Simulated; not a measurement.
# CH5F2NSi: vertical energies of changing the electron count from a Python script

What does it cost to change the electron count of CH5F2NSi? A script is to give vertical energies of changing the electron count; the system is CH5F2NSi. SMILES: FCN[SiH2]F.

All numbers are computed with an electronic-structure code through its Python package. Level of theory: MP2/def2-SVPD.

### Step 1. Starting point

Bond lengths: F1–C2 1.387 Å, C2–N3 1.468 Å, N3–Si4 1.701 Å, Si4–F5 1.656 Å, C2–H6 1.100 Å, C2–H7 1.100 Å, N3–H8 0.995 Å, Si4–H9 1.398 Å, Si4–H10 1.508 Å. Angles (14 of 15 angles, heavy atoms first): F1–C2–N3 108.6°, C2–N3–Si4 120.0°, N3–Si4–F5 102.7°, F1–C2–H6 106.1°, F1–C2–H7 108.0°, N3–C2–H6 112.8°, N3–C2–H7 113.5°, C2–N3–H8 105.6°, Si4–N3–H8 108.9°, N3–Si4–H9 111.2°, N3–Si4–H10 107.6°, F5–Si4–H9 111.9°, F5–Si4–H10 109.3°, H6–C2–H7 107.5°.

Input file ch5f2nsi.xyz:

```xyz
10

F     0.22130   -2.41490    0.71620
C     0.48240   -1.05230    0.72180
N    -0.51490   -0.38070   -0.11970
Si   -0.32600    1.26320   -0.51430
F    -1.53440    1.51430   -1.61910
H     1.50840   -0.93710    0.34140
H     0.47650   -0.70870    1.76690
H    -0.55550   -0.91110   -0.96020
H     0.93760    1.51040   -1.05950
H    -0.61230    2.06570    0.72960
```

### Step 2. The script

Contents of ip_ch5f2nsi.py:

```python
"""Removing and adding an electron on CH5F2NSi at fixed geometry."""

import dft as az

BASIS = "def2-SVPD"
LEVEL = "mp2"


def total_energy(molecule, charge=0, unpaired=0):
    calc = molecule.calculation().basis(gaussian=BASIS).correlation(LEVEL)
    if charge:
        calc = calc.charge(charge)
    if unpaired:
        calc = calc.spin("collinear", total=unpaired)
    return calc.run(threads=1).report["free_energy_ev"]

molecule = az.Crystal.molecule_from_extxyz("ch5f2nsi.xyz")

# delta-SCF style differences, no relaxation
parent = total_energy(molecule, 0, 0)
cation = total_energy(molecule, 1, 1)
print(f"E(N)   = {parent:.5f} eV")
print(f"E(N-1) = {cation:.5f} eV  (1 unpaired)")
print(f"vertical ionisation energy {cation - parent:.3f} eV")
anion = total_energy(molecule, -1, 1)
print(f"E(N+1) = {anion:.5f} eV  (1 unpaired)")
print(f"vertical electron affinity {parent - anion:.3f} eV" + ("" if anion < parent else " (unbound in this basis)"))
print(f"fundamental gap IP - EA = {cation + anion - 2 * parent:.3f} eV")
```

### Step 3. The calls as engine input

The engine receives this input (first run):

```yaml
crystal:
  periodic: [false, false, false]
  atoms:
    - { symbol: F, position_ang: [0.2213, -2.4149, 0.7162] }
    - { symbol: C, position_ang: [0.4824, -1.0523, 0.7218] }
    - { symbol: "N", position_ang: [-0.5149, -0.3807, -0.1197] }
    - { symbol: Si, position_ang: [-0.326, 1.2632, -0.5143] }
    - { symbol: F, position_ang: [-1.5344, 1.5143, -1.6191] }
    - { symbol: H, position_ang: [1.5084, -0.9371, 0.3414] }
    - { symbol: H, position_ang: [0.4765, -0.7087, 1.7669] }
    - { symbol: H, position_ang: [-0.5555, -0.9111, -0.9602] }
    - { symbol: H, position_ang: [0.9376, 1.5104, -1.0595] }
    - { symbol: H, position_ang: [-0.6123, 2.0657, 0.7296] }
basis:
  gaussian:
    orbitals: def2-SVPD
correlation:
  method: mp2
```

### Step 4. Running it

On the command line:

```sh
> python ip_ch5f2nsi.py
```

What it wrote:

```text
E(N)   = -15880.94741 eV
E(N-1) = -15870.46413 eV  (1 unpaired)
vertical ionisation energy 10.483 eV
E(N+1) = -15879.24861 eV  (1 unpaired)
vertical electron affinity -1.699 eV (unbound in this basis)
fundamental gap IP - EA = 12.182 eV
```

Run time: 54 s. Hardware: 1 thread of Arm Neoverse V1, shared host; peak memory 0.52 GiB.

### Step 5. Inputs of later runs

The engine's inputs for the other runs:

Run 2, against run 1:

```diff
@@ -16,0 +17,4 @@
+magnetization:
+  spin_polarized: true
+  initial_magnetization: 1.0
+total_charge: 1.0
```

Run 3, against run 1:

```diff
@@ -16,0 +17,4 @@
+magnetization:
+  spin_polarized: true
+  initial_magnetization: 1.0
+total_charge: -1.0
```

### Step 6. The engine's runs

The 3 runs, in the order started:

| run | system | unpaired or total moment | energy (eV) | <S²> | iterations in all | CPU time (s) |
| --- | --- | --- | --- | --- | --- | --- |
| 1 | CH5F2NSi | not set | -15880.9474 | 0.00 | 15 | 5.2 |
| 2 | CH5F2NSi, charge +1 | 1 | -15870.4641 | 0.76 | 20 | 9.1 |
| 3 | CH5F2NSi, charge -1 | 1 | -15879.2486 | 0.75 | 97 | 39 |

Totals carry meaning only in balanced differences at one level of theory.

### Step 7. Outcome

| quantity | value |
| --- | --- |
| vertical ionisation energy | 10.483 eV |
| vertical electron affinity | -1.699 eV |
| runs compared | 3 |

What this shows: The ionisation energy is a difference of two total energies at the neutral geometry. The added electron isn't bound in this basis, so the negative affinity reflects the basis as much as the molecule. At this unrelaxed geometry removing an electron costs 10.48 eV and an added one is unbound in this basis (by 1.70 eV). The geometry is a force-field or estimated start, not a minimum of this method, and the basis set is short of its limit. All parts are taken at fixed geometry, without zero-point energy. At an unrelaxed start these energies can be a whole eV from those at the minimum, and a small affinity can change sign. A negative electron affinity means that the anion is unbound here; its size hangs on the basis and tends to about zero as the basis grows, and so does its part in any gap built on it.
